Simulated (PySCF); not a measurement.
# ReH4O4+: ligand-field states, part 2 of 2

PySCF 2.14.0. Atoms count from 0.

## 7. Ligand-field states: state-averaged CASSCF (angle to the S4 axis at 72°)

The job: settings as JSON, then the geometry in Å.

```
{"job": {"kind": "lf", "basis": {"metal": "x2c-TZVPall", "ligand": "x2c-SVPall"}, "nevpt": true, "reuse": true}, "charge": 1, "metal": "Re", "open_shell": "d2"}
Re     0.000000     0.000000     0.000000
O      1.203772     1.203772     0.553140
H      1.001236     2.132607     0.720010
O     -1.203772    -1.203772     0.553140
H     -1.001236    -2.132607     0.720010
O     -1.203772     1.203772    -0.553140
H     -2.132607     1.001236    -0.720010
O      1.203772    -1.203772    -0.553140
H      2.132607    -1.001236    -0.720010
```

With the program's defaults for keys left out, this is: state-averaged CASSCF of the metal d shell, SC-NEVPT2 on the averaged canonical orbitals, state-interaction spin-orbit coupling.

Output:

```text
basis functions 157, electrons 110, active (2e, 5o)
start from the orbitals of the previous structure
stage 1: DIIS on the effective Fock matrix, level shift 0.30
cycle   1  E = -16988.4857164946  dE = -1.699e+04  max|g| = 1.312e+01
cycle   2  E = -16991.4811878427  dE = -2.995e+00  max|g| = 4.278e-01
cycle   3  E = -16991.6990288029  dE = -2.178e-01  max|g| = 1.190e-01
cycle   4  E = -16991.7226748027  dE = -2.365e-02  max|g| = 7.091e-02
cycle   5  E = -16991.7289193521  dE = -6.245e-03  max|g| = 3.178e-02
cycle   6  E = -16991.7300204374  dE = -1.101e-03  max|g| = 1.679e-02
cycle   7  E = -16991.7304052802  dE = -3.848e-04  max|g| = 9.163e-03
cycle   8  E = -16991.7305091930  dE = -1.039e-04  max|g| = 4.341e-03
cycle   9  E = -16991.7305381571  dE = -2.896e-05  max|g| = 1.927e-03
cycle  10  E = -16991.7305463024  dE = -8.145e-06  max|g| = 9.573e-04
cycle  11  E = -16991.7305488816  dE = -2.579e-06  max|g| = 4.664e-04
cycle  12  E = -16991.7305497643  dE = -8.826e-07  max|g| = 2.733e-04
cycle  13  E = -16991.7305500887  dE = -3.244e-07  max|g| = 1.622e-04
cycle  14  E = -16991.7305501961  dE = -1.074e-07  max|g| = 9.258e-05
cycle  15  E = -16991.7305502297  dE = -3.352e-08  max|g| = 5.145e-05
cycle  16  E = -16991.7305502400  dE = -1.039e-08  max|g| = 2.506e-05
cycle  17  E = -16991.7305502428  dE = -2.743e-09  max|g| = 1.441e-05
cycle  18  E = -16991.7305502434  dE = -6.366e-10  max|g| = 9.006e-06
converged average energy = -16991.7305502434

 mult deg   label        CASSCF/cm-1   NEVPT2/cm-1
   3   1   3B                  0.0           0.0
   1   1   1A               6195.5        2851.9
   1   1   1B               5307.8        4764.4
   3   2   3E              10446.2       11191.4
   1   2   1E              19485.6       17695.9
   3   2   3E              18473.0       19166.3
   1   1   1A              20940.2       19955.3
   1   2   1E              25719.7       25276.6
   3   1   3A              24131.3       27143.0
   1   1   1B              30581.1       31792.4
   1   1   1B              35125.6       34296.6
   1   1   1A              43396.4       40004.2
   3   1   3B              47797.9       46754.4
   1   1   1B              57523.4       52592.1
   3   1   3A              61641.2       58952.6
   1   1   1A              65223.8       62118.9
   3   2   3E              66121.5       64954.1
   1   2   1E              74168.9       70756.6
   1   1   1A             115014.1      107359.8

spin-orbit levels / cm-1
      0.00  x1  3B 0.93 3E 0.05
    172.54  x2  3B 0.95
   2240.03  x1  1A 0.83 3E 0.16
   4496.29  x1  1B 0.91 3E 0.07
  11607.77  x1  3E 1.00
  12106.24  x1  3E 0.76 1A 0.16 3A 0.05
  12190.69  x1  3E 0.94
  12190.71  x1  3E 0.94
  12837.57  x1  3E 0.97
  13106.71  x1  3E 0.92 3B 0.06
  18486.82  x1  1E 0.93 3A 0.05
  18486.84  x1  1E 0.93 3A 0.05
  18643.76  x1  3E 0.55 1A 0.41
  19517.23  x1  3E 0.98
  19935.30  x1  3E 0.89 1B 0.07 1B 0.03
  20193.41  x1  3E 0.96
  20193.43  x1  3E 0.96
  20976.46  x1  3E 0.99
  22542.98  x1  1A 0.56 3E 0.41
  25729.56  x1  1E 0.80 3A 0.16
  25729.58  x1  1E 0.80 3A 0.16
  29029.36  x1  3A 0.94 3E 0.05
  29847.77  x2  3A 0.77 1E 0.18
  33554.38  x1  1B 0.96 3E 0.03
  35958.26  x1  1B 0.97
  42019.45  x1  1A 0.95 3E 0.03
  47572.24  x1  3B 0.97
  47596.48  x2  3B 0.97
  53159.86  x1  1B 0.95 3E 0.05
  59577.71  x1  3A 0.91 3E 0.07
```

Wall time 12 s (1 thread of Arm Neoverse V1, shared host); peak memory 0.4 GiB.

Warnings kept with the result: an active orbital is not mainly the metal shell.

An active orbital is only 53 % metal, under the run's own bar for a metal shell, so levels, ζ, ground spin and magnetism of this run may not be those of the metal's shell and are not read here.

## 8. Ligand-field states: state-averaged CASSCF (angle to the S4 axis at 80°)

The job: settings as JSON, then the geometry in Å.

```
{"job": {"kind": "lf", "basis": {"metal": "x2c-TZVPall", "ligand": "x2c-SVPall"}, "nevpt": true, "reuse": true}, "charge": 1, "metal": "Re", "open_shell": "d2"}
Re     0.000000     0.000000     0.000000
O      1.246492     1.246492     0.310830
H      1.056843     2.188214     0.404600
O     -1.246492    -1.246492     0.310830
H     -1.056843    -2.188214     0.404600
O     -1.246492     1.246492    -0.310830
H     -2.188214     1.056843    -0.404600
O      1.246492    -1.246492    -0.310830
H      2.188214    -1.056843    -0.404600
```

Method: state-averaged CASSCF of the metal d shell, SC-NEVPT2 on the averaged canonical orbitals, state-interaction spin-orbit coupling.

Output:

```text
basis functions 157, electrons 110, active (2e, 5o)
start from the orbitals of the previous structure
stage 1: DIIS on the effective Fock matrix, level shift 0.30
cycle   1  E = -16987.5649254974  dE = -1.699e+04  max|g| = 8.065e+00
cycle   2  E = -16991.3651341993  dE = -3.800e+00  max|g| = 5.716e-01
cycle   3  E = -16991.6464332824  dE = -2.813e-01  max|g| = 1.618e-01
cycle   4  E = -16991.6779081373  dE = -3.147e-02  max|g| = 6.402e-02
cycle   5  E = -16991.6855768120  dE = -7.669e-03  max|g| = 2.688e-02
cycle   6  E = -16991.6872607406  dE = -1.684e-03  max|g| = 1.524e-02
cycle   7  E = -16991.6878752453  dE = -6.145e-04  max|g| = 8.958e-03
cycle   8  E = -16991.6880597403  dE = -1.845e-04  max|g| = 5.139e-03
cycle   9  E = -16991.6881354717  dE = -7.573e-05  max|g| = 2.881e-03
cycle  10  E = -16991.6881762902  dE = -4.082e-05  max|g| = 2.344e-03
cycle  11  E = -16991.6882057714  dE = -2.948e-05  max|g| = 1.839e-03
cycle  12  E = -16991.6882246512  dE = -1.888e-05  max|g| = 1.418e-03
cycle  13  E = -16991.6882361085  dE = -1.146e-05  max|g| = 1.049e-03
cycle  14  E = -16991.6882421347  dE = -6.026e-06  max|g| = 7.358e-04
cycle  15  E = -16991.6882446643  dE = -2.530e-06  max|g| = 5.084e-04
cycle  16  E = -16991.6882459368  dE = -1.272e-06  max|g| = 3.156e-04
cycle  17  E = -16991.6882463923  dE = -4.555e-07  max|g| = 1.720e-04
cycle  18  E = -16991.6882465238  dE = -1.315e-07  max|g| = 8.903e-05
cycle  19  E = -16991.6882465594  dE = -3.568e-08  max|g| = 4.904e-05
cycle  20  E = -16991.6882465698  dE = -1.035e-08  max|g| = 2.811e-05
cycle  21  E = -16991.6882465736  dE = -3.860e-09  max|g| = 1.403e-05
cycle  22  E = -16991.6882465746  dE = -1.000e-09  max|g| = 6.780e-06
converged average energy = -16991.6882465746

 mult deg   label        CASSCF/cm-1   NEVPT2/cm-1
   1   1   1A                  0.0           0.0
   3   1   3B               -746.5        4816.7
   1   1   1B               3959.1        9239.5
   3   2   3E               4763.9       11785.9
   1   2   1E              13287.5       18189.6
   3   2   3E              19391.7       29005.4
   3   1   3A              19409.8       32471.7
   1   1   1A              26546.8       33795.4
   1   2   1E              26847.4       35317.5
   1   1   1B              26385.8       37596.5
   1   1   1B              31380.8       39673.4
   1   1   1A              41193.2       46407.0
   3   1   3B              56403.5       58731.7
   1   1   1B              67961.3       64917.6
   3   1   3A              77252.8       79855.7
   3   2   3E              77270.1       82161.3
   1   1   1A              80364.0       82422.6
   1   2   1E              84296.1       86843.1
   1   1   1A             140598.0      133208.0

spin-orbit levels / cm-1
      0.00  x1  1A 0.90 3E 0.10
   4923.15  x1  3B 0.91 3E 0.08
   5122.25  x2  3B 0.93 3E 0.05
   8968.28  x1  1B 0.84 3E 0.12
  11955.52  x1  3E 1.00
  12322.10  x1  3E 0.86 1A 0.10
  12985.81  x2  3E 0.92 3B 0.04 1E 0.03
  14450.83  x1  3E 0.91 3B 0.08
  14562.10  x1  3E 0.87 1B 0.12
  19415.02  x2  1E 0.94
  29044.55  x1  3E 0.97
  29221.54  x1  3E 0.92 1B 0.04 1B 0.03
  29645.64  x1  3E 0.78 1A 0.09 3A 0.09
  29772.00  x2  3E 0.87 3A 0.08 1E 0.04
  31318.92  x1  3E 1.00
  33993.03  x2  3A 0.70 1E 0.15 3E 0.12
  34316.46  x1  3A 0.74 3E 0.13 1A 0.06
  35580.37  x1  1A 0.83 3A 0.12 3E 0.04
  37385.10  x2  1E 0.80 3A 0.18
  39474.57  x1  1B 0.95 3E 0.04
  41481.79  x1  1B 0.97
  48765.38  x1  1A 0.93 3E 0.04
  59772.77  x1  3B 0.98
  59783.76  x2  3B 0.98
  65778.19  x1  1B 0.97
  80204.35  x1  3A 0.81 3E 0.18
  80366.17  x2  3A 0.85 3E 0.13
  82039.22  x1  1A 0.60 3E 0.40
  82939.64  x1  3E 0.98
  83095.90  x1  3E 0.97
```

It took 13 s on 1 thread of Arm Neoverse V1, shared host; peak memory 0.4 GiB.

Warnings kept with the result: an active orbital is not mainly the metal shell.

An active orbital is only 45 % metal, under the run's own bar for a metal shell, so levels, ζ, ground spin and magnetism of this run may not be those of the metal's shell and are not read here.

## 9. Ligand-field states: state-averaged CASSCF (angle to the S4 axis at 90°)

The job: settings as JSON, then the geometry in Å.

```
{"job": {"kind": "lf", "basis": {"metal": "x2c-TZVPall", "ligand": "x2c-SVPall"}, "nevpt": true, "reuse": true}, "charge": 1, "metal": "Re", "open_shell": "d2"}
Re     0.000000     0.000000     0.000000
O      1.265721     1.265721     0.000000
H      1.081873     2.213244     0.000000
O     -1.265721    -1.265721     0.000000
H     -1.081873    -2.213244     0.000000
O     -1.265721     1.265721     0.000000
H     -2.213244     1.081873     0.000000
O      1.265721    -1.265721     0.000000
H      2.213244    -1.081873     0.000000
```

With the program's defaults for keys left out, this is: state-averaged CASSCF of the metal d shell, SC-NEVPT2 on the averaged canonical orbitals, state-interaction spin-orbit coupling.

Output:

```text
basis functions 157, electrons 110, active (2e, 5o)
start from the orbitals of the previous structure
stage 1: DIIS on the effective Fock matrix, level shift 0.30
cycle   1  E = -16985.8175363308  dE = -1.699e+04  max|g| = 2.606e+01
cycle   2  E = -16991.1726642403  dE = -5.355e+00  max|g| = 7.672e-01
cycle   3  E = -16991.5887046805  dE = -4.160e-01  max|g| = 2.352e-01
cycle   4  E = -16991.6390626536  dE = -5.036e-02  max|g| = 7.758e-02
cycle   5  E = -16991.6484126150  dE = -9.350e-03  max|g| = 3.813e-02
cycle   6  E = -16991.6513429585  dE = -2.930e-03  max|g| = 2.478e-02
cycle   7  E = -16991.6521229744  dE = -7.800e-04  max|g| = 1.491e-02
cycle   8  E = -16991.6523846586  dE = -2.617e-04  max|g| = 8.275e-03
cycle   9  E = -16991.6524859502  dE = -1.013e-04  max|g| = 4.108e-03
cycle  10  E = -16991.6525395769  dE = -5.363e-05  max|g| = 2.992e-03
...
cycle  36  E = -16991.6546422846  dE = -4.563e-05  max|g| = 1.577e-03
cycle  37  E = -16991.6547411584  dE = -9.887e-05  max|g| = 2.415e-03
cycle  38  E = -16991.6548775676  dE = -1.364e-04  max|g| = 3.694e-03
cycle  39  E = -16991.6549868806  dE = -1.093e-04  max|g| = 4.186e-03
cycle  40  E = -16991.6550482025  dE = -6.132e-05  max|g| = 2.549e-03
cycle  41  E = -16991.6550638067  dE = -1.560e-05  max|g| = 9.586e-04
cycle  42  E = -16991.6550662948  dE = -2.488e-06  max|g| = 3.093e-04
cycle  43  E = -16991.6550668517  dE = -5.569e-07  max|g| = 1.377e-04
cycle  44  E = -16991.6550669368  dE = -8.508e-08  max|g| = 6.402e-05
cycle  45  E = -16991.6550669452  dE = -8.426e-09  max|g| = 1.620e-05
cycle  46  E = -16991.6550669463  dE = -1.062e-09  max|g| = 7.590e-06
converged average energy = -16991.6550669463

 mult deg   label        CASSCF/cm-1   NEVPT2/cm-1
   1   1   1Ag                 0.0           0.0
   3   1   3Bg              2366.0       10059.3
   1   1   1Bg              6834.4       14369.9
   3   2   3Eg              4686.9       15282.7
   1   2   1Eg             12216.0       21581.3
   1   1   1Ag            182164.2       24420.3
   3   2   3Eg             24246.4       39568.3
   3   1   3Ag             20184.6       40987.1
   1   2   1Eg             31497.2       45775.2
   1   1   1Ag             33196.7       45926.8
   1   1   1Bg             27169.5       46324.1
   1   1   1Bg             33112.4       47896.6
   1   1   1Ag             44547.1       55152.4
   3   1   3Bg             64273.4       60309.3
   1   1   1Bg             85523.7       68095.4
   3   1   3Ag             85460.6       83817.5
   1   1   1Ag             85844.0       83895.4
   3   2   3Eg             86778.6       87601.0
   1   2   1Eg             91476.4       88924.9

spin-orbit levels / cm-1
      0.00  x1  1Ag 0.94 3Eg 0.06
  10016.38  x1  3Bg 0.90 3Eg 0.10
  10227.27  x1  3Bg 0.92 3Eg 0.07
  10227.28  x1  3Bg 0.92 3Eg 0.07
  13747.27  x1  1Bg 0.75 3Eg 0.23
  14958.61  x1  3Eg 1.00
  15230.58  x1  3Eg 0.91 1Ag 0.06
  16204.37  x1  3Eg 0.89 3Bg 0.05 1Eg 0.05
  16204.62  x1  3Eg 0.89 3Bg 0.05 1Eg 0.05
  18015.82  x1  3Eg 0.89 3Bg 0.10
  18470.76  x1  3Eg 0.76 1Bg 0.23
  22753.69  x1  1Eg 0.93 3Eg 0.04
  22753.97  x1  1Eg 0.93 3Eg 0.04
  25410.60  x1  1Ag 1.00
  39240.00  x1  3Eg 0.96
  39351.60  x1  3Eg 0.93 1Bg 0.05
  39660.86  x1  3Eg 0.70 3Ag 0.23 1Eg 0.06
  39661.02  x1  3Eg 0.70 3Ag 0.23 1Eg 0.06
  39935.74  x1  3Eg 0.62 3Ag 0.33 1Ag 0.04
  41853.59  x1  3Eg 1.00
  42730.17  x1  3Ag 0.58 3Eg 0.32 1Ag 0.06
  42842.71  x1  3Ag 0.68 3Eg 0.28
  42842.78  x1  3Ag 0.68 3Eg 0.28
  47452.17  x1  1Eg 0.92 3Ag 0.06
  47452.41  x1  1Eg 0.92 3Ag 0.06
  47457.93  x1  1Ag 0.93 3Ag 0.06
  47906.72  x1  1Bg 0.95 3Eg 0.05
  49453.61  x1  1Bg 0.97
  57443.06  x1  1Ag 0.92 3Eg 0.06
  60961.10  x1  3Bg 0.99
```

Run time: 21 s. Hardware: 1 thread of Arm Neoverse V1, shared host; peak memory 0.4 GiB.

Warnings kept with the result: an active orbital is not mainly the metal shell.

An active orbital is only 0 % metal, under the run's own bar for a metal shell, so levels, ζ, ground spin and magnetism of this run may not be those of the metal's shell and are not read here.

## 10. The runs side by side

From the NEVPT2 states (cm⁻¹; the spread is that of the fitted one-electron ligand-field levels):

```tsv
step	setting	ground state	next state	orbital spread	Racah B	ζ	μ(eff), 300 K
2	as given	1A	3B at 469	24938	482	2270	1.04
3	angle to the S4 axis at 45	1A	3B at 3442	29354	472	2209	0.34
4	angle to the S4 axis at 50	1A	3B at 2972	25515	491	2244	0.31
5	angle to the S4 axis at 60	3B	1A at 4540	31793	434	2287	2.23
```

## 11. What came out

This closing draws on all 2 parts.

```
                                                         quantity       value
            spin-orbit constant ζ (step 2, state-averaged CASSCF)   2270 cm⁻¹
ground multiplicity, μ(eff) at 300 K (step 2, 4 donors at 1.79 Å)  1, 1.04 μB
ground multiplicity, μ(eff) at 300 K (step 3, 4 donors at 1.79 Å)  1, 0.34 μB
ground multiplicity, μ(eff) at 300 K (step 4, 4 donors at 1.79 Å)  1, 0.31 μB
ground multiplicity, μ(eff) at 300 K (step 5, 4 donors at 1.79 Å)  3, 2.23 μB
```

In step 2 ζ is 57 % of the free ion's 3999 cm⁻¹: an effective value, diluted by mixing with the ligands. In step 2 the ground spin is not settled: NEVPT2 puts multiplicity 1 lowest, 469 cm⁻¹ below multiplicity 3, and CASSCF favours 3. In step 2, χT goes from 0.00 at 2 K to 0.14 cm³ K/mol at 300 K, as higher levels fill or mix in. In step 4 the ground spin is not settled: NEVPT2 puts multiplicity 1 lowest, 2972 cm⁻¹ below multiplicity 3, and CASSCF favours 3. Steps 6, 7, 8, 9 are set aside: its active space failed the test for the metal's shell. The spread of the ligand-field levels runs from 24938 cm⁻¹ (as given) to 31793 cm⁻¹ (angle to the S4 axis at 60); μ(eff) at 300 K: 0.31 to 2.23 μB; the ground multiplicity changes (1, 3). The bonding is strongly covalent, and an active space of the metal's shell alone is small for it, so these values are rough.
